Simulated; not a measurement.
# TiBr3: what a guessed cell relaxes into

The task: take a trial cell of TiBr3 to zero force and stress.

Program: an electronic-structure code. Level of theory: DFT PBE, scalar-relativistic, plane waves, PAW. These are calculated values, not measurements.

### Step 1. The starting structure

Symmetry: P6/mmm, No. 191, hexagonal system. The conventional cell has a = 5.052 Å, b = 5.052 Å, c = 5.890 Å, α = 90.00°, β = 90.00°, γ = 120.00°. Ti (site symmetry 6/mmm) is surrounded by 8 Br at 2.92 to 2.95 Å. Around Br (site symmetry -6m2) lie 3 Br at 2.92 Å and 3 Ti at 2.92 Å. Br (site symmetry 6/mmm) is surrounded by 2 Ti at 2.95 Å.

Coordinates:

```cif
data_structure
_symmetry_space_group_name_H-M 'P 1'
_symmetry_Int_Tables_number 1
_cell_length_a 5.0519
_cell_length_b 5.0519
_cell_length_c 5.8902
_cell_angle_alpha 90.000
_cell_angle_beta 90.000
_cell_angle_gamma 120.000
_cell_volume 130.19
loop_
_atom_site_label
_atom_site_type_symbol
_atom_site_fract_x
_atom_site_fract_y
_atom_site_fract_z
_atom_site_occupancy
Ti1 Ti 0.00000 0.00000 0.00000 1
Br1 Br 0.33333 0.66667 0.00000 1
Br2 Br 0.66667 0.33333 0.00000 1
Br3 Br 0.00000 0.00000 0.50000 1
```

A structure generator made this guess: random cell by space group and Wyckoff sites (P6/mmm, No. 191). Its size is a rough estimate.

### Step 2. A first look at the guess

Contents of input.yaml:

```yaml
crystal:
  lattice:
    - [5.05187545, 0.0, 0.0]
    - [-2.52593772, 4.37505247, 0.0]
    - [0.0, 0.0, 5.89018944]
  atoms:
    - { symbol: Ti, position: [0.0, 0.0, 0.0], spin: 1.0 }
    - { symbol: Br, position: [0.33333333, 0.66666667, 0.0] }
    - { symbol: Br, position: [0.66666667, 0.33333333, 0.0] }
    - { symbol: Br, position: [0.0, 0.0, 0.5] }
basis:
  ecutwfc: 420
kpoints:
  mp_grid: { grid: [6, 6, 4] }
hamiltonian:
  xc: pbe
scf:
  occupations: { method: gaussian, width: 0.1 }
  lower_state_search: "off"
output:
  forces: true
  stress: true
  eigenvalues: true
  populations: true
magnetization:
  spin_polarized: true
```

On the command line:

```sh
$ dft run input.yaml --threads 1 --pin off --max-ram 2560MiB --backend cpu --events-out ev --progress --plain --runs-dir out
```

The log of the run, shortened:

```text
[...]
SCF converged after 14 iterations
Magnetization: 1.0005 μB (17.0002 up, 15.9998 down)
Absolute magnetization: 1.3499 μB (∫|ρ↑−ρ↓|, with the PAW one-centre terms)
Spin contamination: 0.0369 ħ² per cell (⟨S²⟩ above its minimum at these occupations)
Per-site moments (μB) at R_I (Å): [(1.024335008821943, 1.2031394301375544), (-0.06056693375015842, 1.2031394301375544), (-0.060566933750158425, 1.2031394301375544), (-0.03974028593306622, 1.2148515720000002)]
Free energy (F): -10851.702038 eV
[...]
E sigma→0 (E₀):  -10851.690930 eV
Entropy (-TS):   -0.022215 eV (-5.554 meV/atom)
Fermi energy:    3.311977 eV
[...]
--- Forces (eV/Å), atoms counted from 1 ---
  atom   1  Ti     0.00000000    -0.00000000     0.00000000
  atom   2  Br    -0.00000000     0.00000000     0.00000000
  atom   3  Br     0.00000000    -0.00000000     0.00000000
  atom   4  Br     0.00000000     0.00000000     0.00000000
[...]
--- Stress (GPa, compression-positive) ---
       -1.310904       0.000000       0.000000
       -0.000000      -1.310904       0.000000
        0.000000       0.000000      -8.166875
  P = ⅓ Tr σ = -3.5962 GPa (-35.962 kbar)
--- Band table (eV; the first three rows and the last of 42) ---
  k-point 0 ↑: bands = ["-55.2489", "-31.5014", "-31.4385", "-31.4385", "-12.7594", "-10.5913", "-10.4859", "-1.9571", "-1.9571", "-0.7360", "0.9970", "0.9970", "1.3211", "1.9307", "2.2106", "2.2106", "2.9468", "2.9468", "3.6719", "4.4120", "4.4120", "5.6751", "8.3996", "11.6048", "11.6048"]
[...]
--- Löwdin populations: 4 sites ---
  site symbol       q [e]    m [muB]
     0     Ti     11.0597     1.1962
     1     Br      7.1869    -0.0745
     2     Br      7.1869    -0.0745
     3     Br      7.4031    -0.0562
  spilling = 0.004949 (of n_electrons = 33.000000)
```

Wall time 11 s (1 thread of Arm Neoverse V2, shared host); peak memory 0.43 GiB.

Per atom:

```tsv
atom	moment in the atom's sphere (μB)	Löwdin electrons
Ti1	1.02	11.06
Br2	-0.06	7.19
Br3	-0.06	7.19
Br4	-0.04	7.40
```

The Löwdin counts miss 0.16 of the 33 electrons, which the atomic orbitals do not span, so they are no charges.

From the probe: pressure -3.6 GPa, largest force 0.00 eV/Å, gap on this mesh none (metal). A guess like this is first relaxed loosely on the coarse mesh.

### Step 3. Rough relaxation on the coarse mesh

Edit input.yaml of step 2 so:

```diff
@@ -26 +26,6 @@
   spin_polarized: true
+relax:
+  adjacent_minimum: "off"
+  f_tol: 0.04
+  max_steps: 70
+  cell: { stress_tol: 0.4 }
```

On the command line:

```sh
$ dft run input.yaml --threads 1 --pin off --max-ram 2560MiB --backend cpu --events-out ev --progress --plain --runs-dir out
```

The log of the run:

```text
Warning: RAYON_NUM_THREADS=1 ignored (pool sized by the plan → 1); use --threads N
Engine: dft, aarch64-unknown-linux-gnu
Pseudopotentials: kind: paw
Pseudopotential: Ti, paw, valence charge 12, recommended cutoff 420 eV (normal), Ti.paw
Pseudopotential: Br, paw, valence charge 7, recommended cutoff 420 eV (normal), Br.paw
Functional definition: PBE
  parameter kappa = 0.804
  parameter beta = 0.06672455060314922
  exchange = pbe_x(kappa = kappa, mu = beta*pi^2/3)
  correlation = pbe_c(beta = beta)
Crystal: 4 atoms, lattice volume = 130.186 Å³
Basis set: ecut = 420 eV, 2545 PW (Γ), exchange–correlation on 72×72×80 points (8 copies of the dense FFT grid, shifted against one another)
Bands: 21, of which v1, the nominal top of the filled ones, is band 17 counted from 1 (16 counted from 0)
Symmetry: 24 space group operations
Space group: P6/mmm (ITA 191), of the structure as read, at distance tolerance 5.1e-5 Å
Magnetic group: BNS 191.233 (UNI 1463), of the structure as read, at distance tolerance 5.1e-5 Å
k-points: 21 of 144
Non-local potential: Ti, projectors of the file, l = 0: 3, l = 1: 2, l = 2: 3, l = 3: 1
Non-local potential: Br, projectors of the file, l = 0: 2, l = 1: 2, l = 2: 2
PAW form: soft (Blöchl's): semilocal exchange-correlation on the pseudo side does not see the compensation charge
PAW one-centre angular grid: Ti, 590 points (default); XC on 64 Gauss nodes
PAW one-centre angular grid: Br, 110 points (default); XC on 64 Gauss nodes
Initial density: superposition of atomic densities (chi_scale 0.1, normalization cell, long waves kept (reshape's long-wave potential 0.02 eV rms))
Starting moments: Σ|m| = 1 μB on 1 of 4 sites
Initial wavefunctions: pseudopotential atomic-orbital guess
Functional: x = pbe(κ = 0.804, μ = 0.2195149727645171), c = pbe(β = 0.06672455060314922)
SCF iter   1: F=—  HF=-10852.149871 eV  |F-HF|=—  |Δ(HF+E_count)|=         —  Δρ=3.14e-2 (↑3.14e-2 ↓2.09e-2)  dr2=6.38e0  dr2_m=7.62e-2  M=1.111 μB ∫|m|=1.557 μB  β_m=1.00  ethr=3.10e-3  ⟨swp⟩=6.5  Hψ=4471  notcnv=0
preconditioner: auto → Kerker (q_TF=auto, 2.170 Å⁻¹)  [metal: Δε(μ)=0.036 eV  Ē_g=5.893 eV  σ=0.100 eV  W_gap=0.20  n_scr=22 (ndim 8)  ℏωp=16.3 eV  f_vac=0.117  D(μ)=5.53/eV (n_scr^D=52)]
spin=Collinear: Kerker preconditioning applied to the charge; magnetization (m = ρ↑ − ρ↓) channel mixes plain (no charge-response kernel on spin).
SCF iter   2: F=—  HF=-10851.686128 eV  |F-HF|=—  |Δ(HF+E_count)|=   4.64e-1  Δρ=1.47e-2 (↑1.47e-2 ↓6.74e-3)  dr2=4.21e-1  dr2_m=3.64e-2  M=1.000 μB ∫|m|=1.338 μB  β_m=0.30  ethr=3.10e-3  ⟨swp⟩=6.2  Hψ=7626  notcnv=0
automatic band count: the SCF goes on with 25 bands, as 21 were too few: the levels above may hold too much charge
SCF iter   3: F=—  HF=-10851.667245 eV  |F-HF|=—  |Δ(HF+E_count)|=   1.89e-2  Δρ=8.89e-3 (↑8.89e-3 ↓4.90e-3)  dr2=1.32e-1  dr2_m=1.56e-2  M=1.000 μB ∫|m|=1.376 μB  β_m=1.00  ethr=1.27e-3  ⟨swp⟩=2.0  Hψ=1578  notcnv=0  defer=61
SCF iter   4: F=—  HF=-10851.711285 eV  |F-HF|=—  |Δ(HF+E_count)|=   4.40e-2  Δρ=7.84e-3 (↑7.84e-3 ↓3.49e-3)  dr2=2.37e-1  dr2_m=7.23e-3  M=1.037 μB ∫|m|=1.505 μB  β_m=1.00  ethr=3.99e-4  ⟨swp⟩=2.1  Hψ=1882  notcnv=0  defer=74
SCF iter   5: F=—  HF=-10851.695603 eV  |F-HF|=—  |Δ(HF+E_count)|=   1.57e-2  Δρ=3.89e-3 (↑3.89e-3 ↓1.14e-3)  dr2=3.87e-2  dr2_m=4.85e-3  M=1.000 μB ∫|m|=1.379 μB  β_m=0.30  ethr=3.99e-4  ⟨swp⟩=2.2  Hψ=1716  notcnv=0  defer=107
SCF iter   6: F=—  HF=-10851.696921 eV  |F-HF|=—  |Δ(HF+E_count)|=   1.32e-3  Δρ=1.53e-3 (↑4.10e-4 ↓1.53e-3)  dr2=6.05e-3  dr2_m=7.98e-4  M=1.001 μB ∫|m|=1.416 μB  β_m=0.30  ethr=1.17e-4  ⟨swp⟩=1.7  Hψ=1093  notcnv=0  defer=111
SCF iter   7: F=—  HF=-10851.699142 eV  |F-HF|=—  |Δ(HF+E_count)|=   2.22e-3  Δρ=1.14e-3 (↑5.50e-4 ↓1.14e-3)  dr2=1.32e-3  dr2_m=7.53e-4  M=1.001 μB ∫|m|=1.399 μB  β_m=0.30  ethr=1.83e-5  ⟨swp⟩=1.0  Hψ=946  notcnv=0  defer=112
Mixer restart at iter 7: flushing history
spin-set hold released at iteration 7 (site moments contracting): the magnetisation degrees of freedom join the quasi-Newton model from the next iteration; the mixer history was flushed
SCF iter   8: F=—  HF=-10851.700306 eV  |F-HF|=—  |Δ(HF+E_count)|=   1.16e-3  Δρ=7.83e-4 (↑7.83e-4 ↓7.50e-4)  dr2=2.06e-4  dr2_m=6.64e-4  M=1.000 μB ∫|m|=1.386 μB  β_m=0.61  ethr=3.99e-6  ⟨swp⟩=1.4  Hψ=994  notcnv=0  defer=114
SCF iter   9: F=—  HF=-10851.701745 eV  |F-HF|=—  |Δ(HF+E_count)|=   1.44e-3  Δρ=5.25e-4 (↑2.53e-4 ↓5.25e-4)  dr2=5.38e-4  dr2_m=1.31e-4  M=1.001 μB ∫|m|=1.377 μB  β_m=0.74  ethr=6.26e-7  ⟨swp⟩=2.0  Hψ=1607  notcnv=0  defer=114
SCF iter  10: F=—  HF=-10851.702045 eV  |F-HF|=—  |Δ(HF+E_count)|=   3.01e-4  Δρ=2.27e-4 (↑2.27e-4 ↓6.61e-5)  dr2=1.00e-4  dr2_m=2.13e-5  M=1.000 μB ∫|m|=1.356 μB  β_m=0.86  ethr=6.26e-7  ⟨swp⟩=2.3  Hψ=1534  notcnv=0  defer=114
SCF iter  11: F=—  HF=-10851.702059 eV  |F-HF|=—  |Δ(HF+E_count)|=   1.33e-5  Δρ=7.59e-5 (↑7.59e-5 ↓2.34e-5)  dr2=1.49e-5  dr2_m=2.19e-6  M=1.000 μB ∫|m|=1.353 μB  β_m=0.93  ethr=3.04e-7  ⟨swp⟩=1.5  Hψ=1070  notcnv=0  defer=114
SCF iter  12: F=—  HF=-10851.702037 eV  |F-HF|=—  |Δ(HF+E_count)|=   2.15e-5  Δρ=9.74e-6 (↑9.74e-6 ↓6.88e-6)  dr2=1.45e-6  dr2_m=1.85e-8  M=1.000 μB ∫|m|=1.351 μB  β_m=0.97  ethr=4.52e-8  ⟨swp⟩=2.8  Hψ=1720  notcnv=0  defer=115
SCF iter  13: F=—  HF=-10851.702038 eV  |F-HF|=—  |Δ(HF+E_count)|=   1.66e-7  Δρ=4.89e-6 (↑3.43e-6 ↓4.89e-6)  dr2=2.03e-7  dr2_m=8.32e-9  M=1.000 μB ∫|m|=1.351 μB  β_m=0.98  ethr=4.41e-9  ⟨swp⟩=2.0  Hψ=1198  notcnv=0  defer=115
SCF iter  14: F=-10851.702038 eV  HF=-10851.702038 eV  |F-HF|=7.78e-9  |Δ(HF+E_count)|=   7.99e-8  Δρ=2.01e-6 (↑2.01e-6 ↓1.20e-6)  dr2=2.43e-8  dr2_m=1.04e-9  M=1.000 μB ∫|m|=1.351 μB  ethr=3.03e-10  ⟨swp⟩=10.6  Hψ=4489  notcnv=0
SCF 1 converged in 14 iterations: F = -10851.702038 eV  dr2 = 2.43e-8
relax step   1: F+E_penalty+E_count = -10851.70203760 eV  Δ(F+E_penalty+E_count) = +0.000e0 eV  max|allowed force component| = 2.405e-16 eV/Å  Δτ_max = 0.0000 Å  P = -3.596 GPa  Ω = 130.186 Å³  (14 SCF iters, dr2 threshold 1.00e-7 eV, accepted)
[... 22 lines left out ...]
relax step   2: F+E_penalty+E_count = -10852.01283929 eV  Δ(F+E_penalty+E_count) = -3.108e-1 eV  max|allowed force component| = 2.961e-16 eV/Å  Δτ_max = 0.0000 Å  P = -2.349 GPa  Ω = 121.674 Å³  energy of the carried Pulay correction = +5.532e-4 eV  (10 SCF iters, dr2 threshold 4.00e-7 eV, accepted)
[... 14 lines left out ...]
relax step   3: F+E_penalty+E_count = -10852.23827860 eV  Δ(F+E_penalty+E_count) = -2.254e-1 eV  max|allowed force component| = 1.573e-16 eV/Å  Δτ_max = 0.0000 Å  P = -1.276 GPa  Ω = 116.063 Å³  energy of the carried Pulay correction = +9.406e-4 eV  (8 SCF iters, dr2 threshold 4.00e-7 eV, accepted)
[... 18 lines left out ...]
relax step   4: F+E_penalty+E_count = -10852.32114907 eV  Δ(F+E_penalty+E_count) = -8.287e-2 eV  max|allowed force component| = 1.018e-16 eV/Å  Δτ_max = 0.0000 Å  P = +0.430 GPa  Ω = 111.057 Å³  energy of the carried Pulay correction = +1.302e-3 eV  (10 SCF iters, dr2 threshold 4.00e-7 eV, accepted)
[... 12 lines left out ...]
relax step   5: F+E_penalty+E_count = -10852.32267258 eV  Δ(F+E_penalty+E_count) = -1.524e-3 eV  max|allowed force component| = 1.758e-16 eV/Å  Δτ_max = 0.0000 Å  P = +0.004 GPa  Ω = 112.098 Å³  energy of the carried Pulay correction = +1.226e-3 eV  (7 SCF iters, dr2 threshold 4.00e-7 eV, accepted)
[... 11 lines left out ...]
relax step   6: F+E_penalty+E_count = -10852.32129458 eV  Δ(F+E_penalty+E_count) = +1.378e-3 eV  max|allowed force component| = 2.128e-16 eV/Å  Δτ_max = 0.0000 Å  P = +0.007 GPa  Ω = 112.098 Å³  stress off target by 9.56e-3 GPa  SCF on the basis re-selected at this cell (its energy is not comparable with the rows above)  (5 SCF iters)
basis re-selected at this cell: Δ(F+E_penalty+E_count) = +1.378e-3 eV, ΔP = +0.002 GPa vs the last step (what re-selecting the basis moved, of the pressure what is left beyond the Pulay correction that the steps carried, after the strain that the cell walked since its last selection, with what the two solves' SCF thresholds leave and, on support functions, any second-order correction that the steps lacked; it is no measure of the basis error at this ecutwfc). The dense FFT grid was sized anew with the basis: this SCF ran on 36×36×36 points, the steps before it on 36×36×40, so part of this shift can come from that change (see relax.cell in the input reference). This SCF's stress stands 9.56e-3 GPa from its target on what of the cell is left free (relax.cell.stress_tol is 4.00e-1 GPa) and its largest allowed force component is 2.13e-16 eV/Å (relax.f_tol is 4.00e-2 eV/Å): within both
SCF converged after 5 iterations
Magnetization: 1.0000 μB (17.0000 up, 16.0000 down)
Absolute magnetization: 1.2467 μB (∫|ρ↑−ρ↓|, with the PAW one-centre terms)
Spin contamination: 0.0218 ħ² per cell (⟨S²⟩ above its minimum at these occupations)
Per-site moments (μB) at R_I (Å): [(0.8854899607696395, 1.041941501743515), (-0.04329114942194725, 1.205511475090173), (-0.04329114942194733, 1.205511475090173), (-0.02036896397138763, 1.041941501743515)]
Free energy (F): -10852.321295 eV
Harris-Foulkes:  -10852.321295 eV  (|F-HF|=1.46e-9)
Internal energy: -10852.295952 eV  (E = F + TS)
E sigma→0 (E₀):  -10852.308623 eV
Entropy (-TS):   -0.025342 eV (-6.336 meV/atom)
Fermi energy:    5.224508 eV
--- Per-component energies (eV) ---
  E_band       = -303.989528
  E_kinetic    = 669.104245
  E_local      = -2125.525945  (includes V_loc(G=0)·N_el)
  E_nonlocal   = 221.139393
  E_hartree    = 783.703710
  E_xc         = -889.054834
  E_vxc        = -430.243885  (∫ρ·V_xc dr)
  E_paw        = -7787.994317  (= ΣΔE_a)
  E_vpaw       = -205.871611  (= ΣTr[D̂ρ^β])
  E_aug_tail   = 0.000104  (compensation charges beyond the density's cutoff)
  E_ewald      = -1723.668308
  E_smearing   = -0.025342  (= −TS)
  E_closure    = -0.000000  (closes the sum)
  Σ components = -10852.321295   (vs F -10852.321295, Δ=0.00e0)
--- Forces (eV/Å), atoms counted from 1 ---
  atom   1  Ti     0.00000000     0.00000000     0.00000000
  atom   2  Br     0.00000000    -0.00000000     0.00000000
  atom   3  Br     0.00000000     0.00000000     0.00000000
  atom   4  Br     0.00000000    -0.00000000     0.00000000
  max |Σ_I F_I| component: 1.11e-16 eV/Å
--- Stress (GPa, compression-positive) ---
        0.009558       0.000000       0.000000
        0.000000       0.009558       0.000000
        0.000000       0.000000       0.000766
  P = ⅓ Tr σ = 0.0066 GPa (0.066 kbar)
--- Band table (eV; the first three rows and the last of 42) ---
  k-point 0 ↑: bands = ["-53.2838", "-29.5716", "-29.4946", "-29.4946", "-11.0795", "-10.1178", "-8.8351", "-0.1899", "-0.1899", "0.3608", "1.8173", "1.8173", "2.5309", "3.6688", "3.6719", "3.6719", "4.6076", "4.6076", "5.6233", "6.2884", "6.2884", "8.1085", "9.6443", "13.4742", "13.4742"]
  k-point 1 ↑: bands = ["-53.2838", "-29.5730", "-29.4945", "-29.4945", "-11.0242", "-10.0957", "-8.8320", "-0.1779", "-0.1779", "0.0414", "1.8144", "1.8380", "1.8380", "3.2115", "3.2115", "3.5936", "5.2278", "5.2278", "6.1242", "6.2896", "6.2896", "9.4704", "10.4919", "12.0555", "12.0555"]
  k-point 2 ↑: bands = ["-53.2838", "-29.5745", "-29.4945", "-29.4945", "-10.9689", "-10.0712", "-8.8288", "-0.2972", "-0.1658", "-0.1658", "1.3750", "1.8634", "1.8634", "2.9296", "2.9296", "3.5207", "5.6818", "5.6818", "6.2907", "6.2907", "6.3338", "11.4873", "11.4873", "11.9240", "11.9473"]
  k-point 20 ↓: bands = ["-52.3394", "-28.6629", "-28.6629", "-28.4152", "-10.0574", "-10.0565", "-10.0565", "-1.3404", "0.3107", "1.1040", "1.1040", "1.7530", "1.7530", "3.2346", "3.2346", "4.8893", "5.9989", "5.9989", "6.9131", "6.9131", "7.2868", "10.5711", "11.8125", "12.5150", "12.5150"]
--- Relaxed structure (5 steps of the walk, 5 accepted, 1 SCFs on fresh bases) ---
  F+E_penalty+E_count = -10852.32129458 eV   max|allowed force component| = 2.128e-16 eV/Å   (the final SCF, on the basis selected at the relaxed cell)
  cell:  # Å, volume = 112.0975 Å³
    - [5.061835452032685, -2.8924426591531584e-9, 0.0]
    - [-2.5309177235114144, 4.383678092683215, 0.0]
    - [0.0, 0.0, 5.051837584210981]
  atoms:
    - { symbol: Ti, position: [1.310045741444353e-34, 2.12766851495964e-34, 0.0] }
    - { symbol: Br, position: [0.3333333333333334, 0.6666666666666667, 0.0] }
    - { symbol: Br, position: [0.6666666666666666, 0.33333333333333337, 0.0] }
    - { symbol: Br, position: [1.6336703347648004e-35, 6.603109182752828e-35, 0.5] }
--- Löwdin populations: 4 sites ---
  site symbol       q [e]    m [muB]
     0     Ti     11.1914     1.1310
     1     Br      7.2221    -0.0532
     2     Br      7.2221    -0.0532
     3     Br      7.1976    -0.0392
  spilling = 0.005059 (of n_electrons = 33.000000)
```

Wall time 46 s (1 thread of Arm Neoverse V2, shared host); peak memory 0.45 GiB.

The steps of the relaxation:

```
step  E - E(step 1) (eV/cell)  largest force component (eV/Å)  pressure (GPa)  volume (Å³)
   1                   0.0000                          0.0000           -3.60       130.19
   2                  -0.3108                          0.0000           -2.35       121.67
   3                  -0.5362                          0.0000           -1.28       116.06
   4                  -0.6191                          0.0000            0.43       111.06
   5                  -0.6206                          0.0000            0.00       112.10
   6                  -0.6193                          0.0000            0.01       112.10
```

Step 1 is the start. Step 6 repeats the geometry before it on a plane-wave basis chosen anew for that cell, so its energy need not be comparable with the rows above.

|  | before | after | change |
| --- | --- | --- | --- |
| a (Å) | 5.052 | 5.062 | +0.2 % |
| b (Å) | 5.052 | 5.062 | +0.2 % |
| c (Å) | 5.890 | 5.052 | -14.2 % |
| volume (Å³/atom) | 32.55 | 28.02 | -13.9 % |
| shortest distance (Å) | 2.917 | 2.526 | -13.4 % |
| space group (0.01 Å) | P6/mmm | P6/mmm | same |

Forces and stress were held to the start's 24 operations: a distortion of lower symmetry was not tested.

By site:

```tsv
atom	moment in the atom's sphere (μB)	Löwdin electrons
Ti1	0.89	11.19
Br2	-0.04	7.22
Br3	-0.04	7.22
Br4	-0.02	7.20
```

The Löwdin counts miss 0.17 of the 33 electrons, which the atomic orbitals do not span, so they are no charges.

[end of part 1 of 2]
